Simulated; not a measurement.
# Ga2Si: a trial structure relaxed, part 3 of 3

Where does Ga2Si go from the start given, AlB2 type (P6/mmm, No. 191)?

DFT PBE, scalar-relativistic, plane waves, PAW.

## (5) Relaxing cell and atoms

input.yaml

```yaml
crystal:
  lattice:
    - [4.814209039, 0.0, 0.0]
    - [-2.4071045195, 4.1692273269, 0.0]
    - [0.0, 0.0, 2.6601350183]
  atoms:
    - { symbol: Ga, position: [0.3333333333, 0.6666666667, 0.5] }
    - { symbol: Ga, position: [0.6666666667, 0.3333333333, 0.5] }
    - { symbol: Si, position: [0.0, 0.0, 0.0] }
basis:
  ecutwfc: 420
kpoints:
  mp_grid: { grid: [12, 12, 18] }
hamiltonian:
  xc: pbe
scf:
  occupations: { method: gaussian, width: 0.1 }
output:
  forces: true
  stress: true
  eigenvalues: true
relax:
  adjacent_minimum: "off"
  f_tol: 0.01
  max_steps: 80
  cell: { stress_tol: 0.05 }
```

Command:

```console
$ dft run input.yaml --threads 1 --pin off --max-ram 2560MiB --backend cpu --events-out ev --progress --plain --runs-dir out
```

What it wrote:

```text
Warning: RAYON_NUM_THREADS=1 ignored (pool sized by the plan → 1); use --threads N
Engine: dft, x86_64-unknown-linux-gnu
Pseudopotentials: kind: paw
Pseudopotential: Ga, paw, valence charge 13, recommended cutoff 420 eV (normal), Ga.paw
Pseudopotential: Si, paw, valence charge 4, recommended cutoff 420 eV (normal), Si.paw
Functional definition: PBE
  parameter kappa = 0.804
  parameter beta = 0.06672455060314922
  exchange = pbe_x(kappa = kappa, mu = beta*pi^2/3)
  correlation = pbe_c(beta = beta)
Crystal: 3 atoms, lattice volume = 53.393 Å³
Basis set: ecut = 420 eV, 1029 PW (Γ), exchange–correlation on 72×72×36 points (8 copies of the dense FFT grid, shifted against one another)
Bands: 19, of which v1, the nominal top of the filled ones, is band 15 counted from 1 (14 counted from 0)
Symmetry: 24 space group operations
Space group: P6/mmm (ITA 191), of the structure as read, at distance tolerance 3.8e-5 Å
k-points: 190 of 2592
Non-local potential: Ga, projectors of the file, l = 0: 2, l = 1: 2, l = 2: 3, l = 3: 1
Non-local potential: Si, projectors of the file, l = 0: 2, l = 1: 2, l = 2: 2
PAW form: soft (Blöchl's): semilocal exchange-correlation on the pseudo side does not see the compensation charge
PAW one-centre angular grid: Ga, 590 points (default); XC on 64 Gauss nodes
PAW one-centre angular grid: Si, 110 points (default); XC on 64 Gauss nodes
Initial density: superposition of atomic densities (neutral atoms: chi_scale 0, normalization atom), corrected by the library's trained network
Initial wavefunctions: pseudopotential atomic-orbital guess
Functional: x = pbe(κ = 0.804, μ = 0.2195149727645171), c = pbe(β = 0.06672455060314922)
SCF iter   1: F=—  HF=-8200.949990 eV  |F-HF|=—  |Δ(HF+E_count)|=         —  Δρ=1.53e-3  dr2=9.14e-4  ethr=1.77e-3  ⟨swp⟩=5.4  Hψ=17235  notcnv=0
preconditioner: auto → none  [metal: Δε(μ)=0.020 eV  Ē_g=14.496 eV  σ=0.100 eV  W_gap=0.11  n_scr=8 (ndim 8)  ℏωp=27.8 eV  f_vac=0.000  D(μ)=1.18/eV (n_scr^D=6)  sad-step TF]
SCF iter   2: F=—  HF=-8200.949380 eV  |F-HF|=—  |Δ(HF+E_count)|=   6.10e-4  Δρ=8.83e-4  dr2=4.61e-4  ethr=3.05e-6  ⟨swp⟩=2.0  Hψ=7177  notcnv=0
SCF iter   3: F=—  HF=-8200.949346 eV  |F-HF|=—  |Δ(HF+E_count)|=   3.37e-5  Δρ=3.80e-4  dr2=5.41e-5  ethr=1.54e-6  ⟨swp⟩=2.0  Hψ=6336  notcnv=0
SCF iter   4: F=—  HF=-8200.949360 eV  |F-HF|=—  |Δ(HF+E_count)|=   1.41e-5  Δρ=9.51e-5  dr2=3.24e-6  ethr=1.80e-7  ⟨swp⟩=2.2  Hψ=4706  notcnv=0
iter 5 did not close the SCF: its close was put off for the readings that it lacked (scf_convergence_deferred on its scf_iter line)
SCF iter   5: F=-8200.949358 eV  HF=-8200.949358 eV  |F-HF|=2.58e-9  |Δ(HF+E_count)|=   2.55e-6  Δρ=9.56e-6  dr2=2.38e-8  ethr=1.08e-8  ⟨swp⟩=2.0  Hψ=6425  notcnv=0
SCF iter   6: F=-8200.949358 eV  HF=-8200.949358 eV  |F-HF|=2.00e-8  |Δ(HF+E_count)|=   2.55e-8  Δρ=5.58e-6  dr2=8.59e-9  ethr=7.93e-11  ⟨swp⟩=2.7  Hψ=12113  notcnv=0
SCF 1 converged in 6 iterations: F = -8200.949358 eV  dr2 = 8.59e-9
relax step   1: F+E_penalty+E_count = -8200.94935795 eV  Δ(F+E_penalty+E_count) = +0.000e0 eV  max|allowed force component| = 5.551e-17 eV/Å  Δτ_max = 0.0000 Å  P = +0.257 GPa  Ω = 53.393 Å³  (6 SCF iters, dr2 threshold 1.00e-7 eV, accepted)
Crystal: 3 atoms, lattice volume = 53.584 Å³
Initial density: handed on by an earlier stage of this run
Initial wavefunctions: those handed on with the density
iter 1 solved again at ethr=1.10e-7 eV; its pass at ethr=3.10e-3 eV (dr2=3.31e-5 eV) is discarded
SCF iter   1: F=—  HF=-8200.949808 eV  |F-HF|=—  |Δ(HF+E_count)|=         —  Δρ=2.38e-4  dr2=3.56e-5  ethr=1.10e-7  ⟨swp⟩=2.0  Hψ=19803  notcnv=0
preconditioner: auto → none  [metal: Δε(μ)=0.027 eV  Ē_g=14.484 eV  σ=0.100 eV  W_gap=0.15  n_scr=8 (ndim 8)  ℏωp=27.8 eV  f_vac=0.000  D(μ)=1.20/eV (n_scr^D=6)]
SCF iter   2: F=—  HF=-8200.949797 eV  |F-HF|=—  |Δ(HF+E_count)|=   1.13e-5  Δρ=9.23e-5  dr2=4.65e-6  ethr=1.10e-7  ⟨swp⟩=2.1  Hψ=6361  notcnv=0
SCF iter   3: F=—  HF=-8200.949796 eV  |F-HF|=—  |Δ(HF+E_count)|=   1.23e-6  Δρ=2.51e-5  dr2=2.31e-7  ethr=1.55e-8  ⟨swp⟩=2.2  Hψ=6215  notcnv=0
iter 4 did not close the SCF: its close was put off for the readings that it lacked (scf_convergence_deferred on its scf_iter line)
SCF iter   4: F=-8200.949796 eV  HF=-8200.949796 eV  |F-HF|=8.28e-10  |Δ(HF+E_count)|=   2.14e-7  Δρ=6.30e-6  dr2=9.77e-9  ethr=7.69e-10  ⟨swp⟩=2.0  Hψ=6463  notcnv=0
iter 5 did not close the SCF: its close was put off for the readings that it lacked (scf_convergence_deferred on its scf_iter line)
SCF iter   5: F=-8200.949796 eV  HF=-8200.949796 eV  |F-HF|=5.82e-11  |Δ(HF+E_count)|=   2.76e-9  Δρ=6.80e-7  dr2=9.56e-11  ethr=3.26e-11  ⟨swp⟩=2.3  Hψ=5370  notcnv=0
SCF iter   6: F=-8200.949796 eV  HF=-8200.949796 eV  |F-HF|=3.64e-12  |Δ(HF+E_count)|=  7.28e-11  Δρ=3.81e-8  dr2=5.76e-13  ethr=1.00e-12  ⟨swp⟩=1.0  Hψ=8386  notcnv=0
SCF 2 converged in 6 iterations: F = -8200.949796 eV  dr2 = 5.76e-13
relax step   2: F+E_penalty+E_count = -8200.94979569 eV  Δ(F+E_penalty+E_count) = -4.377e-4 eV  max|allowed force component| = 1.850e-17 eV/Å  Δτ_max = 0.0000 Å  P = +0.006 GPa  Ω = 53.584 Å³  energy of the carried Pulay correction = -4.896e-5 eV  (6 SCF iters, dr2 threshold 3.00e-7 eV, accepted)
Crystal: 3 atoms, lattice volume = 53.588 Å³
iter 1 solved again at ethr=1.66e-7 eV; its pass at ethr=3.10e-3 eV (dr2=4.98e-5 eV) is discarded
SCF iter   1: F=—  HF=-8200.950147 eV  |F-HF|=—  |Δ(HF+E_count)|=         —  Δρ=3.19e-4  dr2=6.47e-5  ethr=1.66e-7  ⟨swp⟩=2.2  Hψ=19932  notcnv=0
preconditioner: auto → none  [metal: Δε(μ)=0.022 eV  Ē_g=14.480 eV  σ=0.100 eV  W_gap=0.12  n_scr=8 (ndim 8)  ℏωp=27.8 eV  f_vac=0.000  D(μ)=1.25/eV (n_scr^D=6)]
SCF iter   2: F=—  HF=-8200.950131 eV  |F-HF|=—  |Δ(HF+E_count)|=   1.65e-5  Δρ=1.22e-4  dr2=8.93e-6  ethr=1.66e-7  ⟨swp⟩=1.2  Hψ=3680  notcnv=0
iter 3 did not close the SCF: its close was put off for the readings that it lacked (scf_convergence_deferred on its scf_iter line)
SCF iter   3: F=-8200.950128 eV  HF=-8200.950128 eV  |F-HF|=4.73e-8  |Δ(HF+E_count)|=   2.49e-6  Δρ=1.34e-5  dr2=4.52e-8  ethr=2.98e-8  ⟨swp⟩=1.9  Hψ=4143  notcnv=0
iter 4 did not close the SCF: its close was put off for the readings that it lacked (scf_convergence_deferred on its scf_iter line)
SCF iter   4: F=-8200.950128 eV  HF=-8200.950128 eV  |F-HF|=2.37e-8  |Δ(HF+E_count)|=   3.99e-9  Δρ=5.52e-6  dr2=9.88e-9  ethr=1.51e-10  ⟨swp⟩=2.0  Hψ=6460  notcnv=0
iter 5 did not close the SCF: its close was put off for the readings that it lacked (scf_convergence_deferred on its scf_iter line)
SCF iter   5: F=-8200.950128 eV  HF=-8200.950128 eV  |F-HF|=1.25e-9  |Δ(HF+E_count)|=   7.54e-9  Δρ=1.64e-6  dr2=7.17e-10  ethr=3.29e-11  ⟨swp⟩=2.0  Hψ=5849  notcnv=0
SCF iter   6: F=-8200.950128 eV  HF=-8200.950128 eV  |F-HF|=1.09e-11  |Δ(HF+E_count)|=  2.98e-10  Δρ=2.40e-7  dr2=1.46e-11  ethr=2.39e-12  ⟨swp⟩=1.0  Hψ=10639  notcnv=0
SCF 3 converged in 6 iterations: F = -8200.950128 eV  dr2 = 1.46e-11
relax step   3: F+E_penalty+E_count = -8200.95012813 eV  Δ(F+E_penalty+E_count) = -3.324e-4 eV  max|allowed force component| = 6.476e-17 eV/Å  Δτ_max = 0.0000 Å  P = -0.058 GPa  Ω = 53.588 Å³  energy of the carried Pulay correction = -4.745e-5 eV  (6 SCF iters, dr2 threshold 1.91e-7 eV, accepted)
Crystal: 3 atoms, lattice volume = 53.485 Å³
iter 1 solved again at ethr=1.53e-7 eV; its pass at ethr=3.10e-3 eV (dr2=4.59e-5 eV) is discarded
SCF iter   1: F=—  HF=-8200.950289 eV  |F-HF|=—  |Δ(HF+E_count)|=         —  Δρ=3.03e-4  dr2=5.93e-5  ethr=1.53e-7  ⟨swp⟩=2.0  Hψ=19931  notcnv=0
preconditioner: auto → none  [metal: Δε(μ)=0.003 eV  Ē_g=14.485 eV  σ=0.100 eV  W_gap=0.02  n_scr=8 (ndim 8)  ℏωp=27.8 eV  f_vac=0.000  D(μ)=1.29/eV (n_scr^D=6)]
SCF iter   2: F=—  HF=-8200.950277 eV  |F-HF|=—  |Δ(HF+E_count)|=   1.18e-5  Δρ=1.20e-4  dr2=8.23e-6  ethr=1.53e-7  ⟨swp⟩=1.3  Hψ=3835  notcnv=0
SCF iter   3: F=—  HF=-8200.950273 eV  |F-HF|=—  |Δ(HF+E_count)|=   4.22e-6  Δρ=2.03e-5  dr2=1.60e-7  ethr=2.74e-8  ⟨swp⟩=2.7  Hψ=6631  notcnv=0
iter 4 did not close the SCF: its close was put off for the readings that it lacked (scf_convergence_deferred on its scf_iter line)
SCF iter   4: F=-8200.950273 eV  HF=-8200.950273 eV  |F-HF|=4.57e-9  |Δ(HF+E_count)|=   1.67e-7  Δρ=7.42e-6  dr2=1.16e-8  ethr=5.35e-10  ⟨swp⟩=2.0  Hψ=6451  notcnv=0
iter 5 did not close the SCF: its close was put off for the readings that it lacked (scf_convergence_deferred on its scf_iter line)
SCF iter   5: F=-8200.950273 eV  HF=-8200.950273 eV  |F-HF|=5.97e-10  |Δ(HF+E_count)|=   5.37e-9  Δρ=1.53e-6  dr2=7.14e-10  ethr=3.85e-11  ⟨swp⟩=1.6  Hψ=4531  notcnv=0
SCF iter   6: F=-8200.950273 eV  HF=-8200.950273 eV  |F-HF|=5.46e-12  |Δ(HF+E_count)|=  2.00e-10  Δρ=1.33e-7  dr2=5.22e-12  ethr=2.38e-12  ⟨swp⟩=1.3  Hψ=10848  notcnv=0
SCF 4 converged in 6 iterations: F = -8200.950273 eV  dr2 = 5.22e-12
relax step   4: F+E_penalty+E_count = -8200.95027304 eV  Δ(F+E_penalty+E_count) = -1.449e-4 eV  max|allowed force component| = 3.701e-17 eV/Å  Δτ_max = 0.0000 Å  P = +0.002 GPa  Ω = 53.485 Å³  energy of the carried Pulay correction = -1.796e-5 eV  (6 SCF iters, dr2 threshold 3.61e-8 eV, accepted)
Initial wavefunctions: pseudopotential atomic-orbital guess (no wavefunctions were taken with the density)
iter 1 solved again at ethr=1.43e-7 eV; its pass at ethr=3.10e-3 eV (dr2=4.30e-5 eV) is discarded
SCF iter   1: F=—  HF=-8200.950120 eV  |F-HF|=—  |Δ(HF+E_count)|=         —  Δρ=2.90e-4  dr2=9.28e-7  ethr=1.43e-7  ⟨swp⟩=2.5  Hψ=25390  notcnv=0
preconditioner: auto → none  [metal: Δε(μ)=0.003 eV  Ē_g=14.486 eV  σ=0.100 eV  W_gap=0.02  n_scr=8 (ndim 8)  ℏωp=27.8 eV  f_vac=0.000  D(μ)=1.29/eV (n_scr^D=6)]
SCF iter   2: F=—  HF=-8200.950251 eV  |F-HF|=—  |Δ(HF+E_count)|=   1.32e-4  Δρ=1.45e-4  dr2=2.33e-7  ethr=3.09e-9  ⟨swp⟩=1.2  Hψ=3953  notcnv=0
SCF iter   3: F=—  HF=-8200.950292 eV  |F-HF|=—  |Δ(HF+E_count)|=   4.04e-5  Δρ=3.72e-6  dr2=3.62e-9  ethr=7.76e-10  ⟨swp⟩=1.0  Hψ=3610  notcnv=0
iter 4 did not close the SCF: its close was put off for the readings that it lacked (scf_convergence_deferred on its scf_iter line)
SCF iter   4: F=-8200.950292 eV  HF=-8200.950292 eV  |F-HF|=7.28e-12  |Δ(HF+E_count)|=   2.20e-9  Δρ=2.64e-7  dr2=2.85e-11  ethr=1.21e-11  ⟨swp⟩=2.0  Hψ=6390  notcnv=0
iter 5 did not close the SCF: its close was put off for the readings that it lacked (scf_convergence_deferred on its scf_iter line)
SCF iter   5: F=-8200.950292 eV  HF=-8200.950292 eV  |F-HF|=1.82e-12  |Δ(HF+E_count)|=  3.64e-12  Δρ=1.24e-7  dr2=4.57e-12  ethr=1.00e-12  ⟨swp⟩=1.0  Hψ=3610  notcnv=0
iter 6 did not close the SCF: its close was put off for the readings that it lacked (scf_convergence_deferred on its scf_iter line)
SCF iter   6: F=-8200.950292 eV  HF=-8200.950292 eV  |F-HF|=0.00e0  |Δ(HF+E_count)|=    0.00e0  Δρ=6.54e-9  dr2=1.28e-14  ethr=1.00e-12  ⟨swp⟩=1.0  Hψ=3610  notcnv=0
iter 7 did not close the SCF: its close was put off for the readings that it lacked (scf_convergence_deferred on its scf_iter line)
SCF iter   7: F=-8200.950292 eV  HF=-8200.950292 eV  |F-HF|=0.00e0  |Δ(HF+E_count)|=    0.00e0  Δρ=1.82e-9  dr2=1.47e-15  ethr=1.00e-12  ⟨swp⟩=1.0  Hψ=3610  notcnv=0
SCF iter   8: F=-8200.950292 eV  HF=-8200.950292 eV  |F-HF|=1.82e-12  |Δ(HF+E_count)|=    0.00e0  Δρ=2.41e-10  dr2=3.38e-17  ethr=1.00e-12  ⟨swp⟩=2.1  Hψ=10772  notcnv=0
SCF 5 converged in 8 iterations: F = -8200.950292 eV  dr2 = 3.38e-17
relax step   5: F+E_penalty+E_count = -8200.95029176 eV  Δ(F+E_penalty+E_count) = -1.872e-5 eV  max|allowed force component| = 3.701e-17 eV/Å  Δτ_max = 0.0000 Å  P = +0.001 GPa  Ω = 53.485 Å³  stress off target by 1.06e-2 GPa  SCF on the basis re-selected at this cell (its energy is not comparable with the rows above)  (8 SCF iters)
basis re-selected at this cell: Δ(F+E_penalty+E_count) = -1.872e-5 eV, ΔP = -0.000 GPa vs the last step (what re-selecting the basis moved, of the pressure what is left beyond the Pulay correction that the steps carried, after the strain that the cell walked since its last selection, with what the two solves' SCF thresholds leave and, on support functions, any second-order correction that the steps lacked; it is no measure of the basis error at this ecutwfc). This SCF's stress stands 1.06e-2 GPa from its target on what of the cell is left free (relax.cell.stress_tol is 5.00e-2 GPa) and its largest allowed force component is 3.70e-17 eV/Å (relax.f_tol is 1.00e-2 eV/Å): within both
SCF converged after 8 iterations
Free energy (F): -8200.950292 eV
Harris-Foulkes:  -8200.950292 eV  (|F-HF|=1.82e-12)
Internal energy: -8200.943839 eV  (E = F + TS)
E sigma→0 (E₀):  -8200.947065 eV
Entropy (-TS):   -0.006453 eV (-2.151 meV/atom)
Fermi energy:    9.687039 eV
--- Per-component energies (eV) ---
  E_band       = -54.699036
  E_kinetic    = 267.881594
  E_local      = -3978.700633  (includes V_loc(G=0)·N_el)
  E_nonlocal   = 870.443585
  E_hartree    = 1881.015480
  E_xc         = -193.972266
  E_vxc        = -163.008960  (∫ρ·V_xc dr)
  E_paw        = -4483.185995  (= ΣΔE_a)
  E_vpaw       = -813.345316  (= ΣTr[D̂ρ^β])
  E_aug_tail   = -0.000266  (compensation charges beyond the density's cutoff)
  E_ewald      = -2564.425337
  E_smearing   = -0.006453  (= −TS)
  E_closure    = 0.000000  (closes the sum)
  Σ components = -8200.950292   (vs F -8200.950292, Δ=0.00e0)
--- Forces (eV/Å), atoms counted from 1 ---
  atom   1  Ga     0.00000000    -0.00000000     0.00000000
  atom   2  Ga     0.00000000     0.00000000     0.00000000
  atom   3  Si    -0.00000000    -0.00000000     0.00000000
  max |Σ_I F_I| component: 1.85e-17 eV/Å
--- Stress (GPa, compression-positive) ---
        0.007507      -0.000000       0.000000
       -0.000000       0.007507       0.000000
        0.000000       0.000000      -0.010576
  P = ⅓ Tr σ = 0.0015 GPa (0.015 kbar)
--- Band table (eV; the first three rows and the last of 190) ---
  k-point 0: bands = ["-5.4969", "-5.3773", "-5.2487", "-5.2487", "-5.1761", "-5.1761", "-5.0981", "-5.0981", "-5.0211", "-5.0211", "-2.2654", "4.6010", "6.2046", "6.8928", "6.8928", "7.5670", "7.5670", "16.6797", "19.1411"]
  k-point 1: bands = ["-5.4844", "-5.3621", "-5.2479", "-5.2479", "-5.1751", "-5.1751", "-5.1054", "-5.1054", "-5.0265", "-5.0265", "-2.2012", "4.6597", "6.2618", "6.9533", "6.9533", "7.6358", "7.6358", "15.5608", "20.2987"]
  k-point 2: bands = ["-5.4487", "-5.3184", "-5.2459", "-5.2459", "-5.1721", "-5.1721", "-5.1264", "-5.1264", "-5.0418", "-5.0418", "-2.0082", "4.8359", "6.4344", "7.1343", "7.1343", "7.8408", "7.8408", "13.7837", "19.5705"]
  k-point 189: bands = ["-5.3807", "-5.3332", "-5.2779", "-5.2779", "-5.2118", "-5.2118", "-5.1758", "-5.0036", "-4.9382", "-4.9382", "4.8699", "5.1541", "5.9514", "5.9514", "6.7282", "6.7282", "13.0355", "13.4122", "13.4122"]
--- Relaxed structure (4 steps of the walk, 4 accepted, 1 SCFs on fresh bases) ---
  F+E_penalty+E_count = -8200.95029176 eV   max|allowed force component| = 3.701e-17 eV/Å   (the final SCF, on the basis selected at the relaxed cell)
  cell:  # Å, volume = 53.4855 Å³
    - [4.7962979696200705, 0.0, 0.0]
    - [-2.3981489848100352, 4.153715885810705, 0.0]
    - [0.0, 0.0, 2.6846826784381714]
  atoms:
    - { symbol: Ga, position: [0.3333333333333333, 0.6666666666666666, 0.5] }
    - { symbol: Ga, position: [0.6666666666666667, 0.3333333333333333, 0.5] }
    - { symbol: Si, position: [1.3316613484731697e-34, -3.592861206286141e-35, 0.0] }
```

Run time: 28 s. Hardware: 1 thread of Intel Xeon 6975P-C (Granite Rapids), shared host; peak memory 0.52 GiB.

The steps of the relaxation:

```
step  energy from step 1 (eV/cell)  largest force component (eV/Å)  pressure (GPa)  volume (Å³)
   1                        0.0000                          0.0000            0.26        53.39
   2                       -0.0004                          0.0000            0.01        53.58
   3                       -0.0008                          0.0000           -0.06        53.59
   4                       -0.0009                          0.0000            0.00        53.49
   5                       -0.0009                          0.0000            0.00        53.49
```

Step 1 is the start. Step 5 repeats the geometry before it on a plane-wave basis chosen anew for that cell, so its energy need not be comparable with the rows above.

|  | before | after | change |
| --- | --- | --- | --- |
| a (Å) | 4.814 | 4.796 | -0.4 % |
| b (Å) | 4.814 | 4.796 | -0.4 % |
| c (Å) | 2.660 | 2.685 | +0.9 % |
| volume (Å³/atom) | 17.80 | 17.83 | +0.2 % |
| shortest distance (Å) | 2.660 | 2.685 | +0.9 % |
| space group (0.01 Å) | P6/mmm | P6/mmm | same |

The run keeps the 24 symmetry operations of the start, so it could not have lowered the symmetry.

## (6) Results

The summary covers parts 1 to 3. Changes of volume or cell count from the first structure of part 1.

Formation energies count from the elements, computed with the same settings in runs not shown here.

```
                          quantity                                                                       value
                              cell  a = 4.796 Å, b = 4.796 Å, c = 2.685 Å, α = 90.00°, β = 90.00°, γ = 120.00°
                       space group                                                            P6/mmm (No. 191)
                            volume                                                               17.83 Å³/atom
                   gap on the mesh                                                                none (metal)
formation energy from the elements                                                              +0.301 eV/atom
```

In words: The space group stayed P6/mmm, and from the first guess the volume went from 15.64 to 17.83 Å³/atom. The formation energy of +0.30 eV/atom is positive, so the elements lie lower than this structure; another structure of the compound can lie lower.
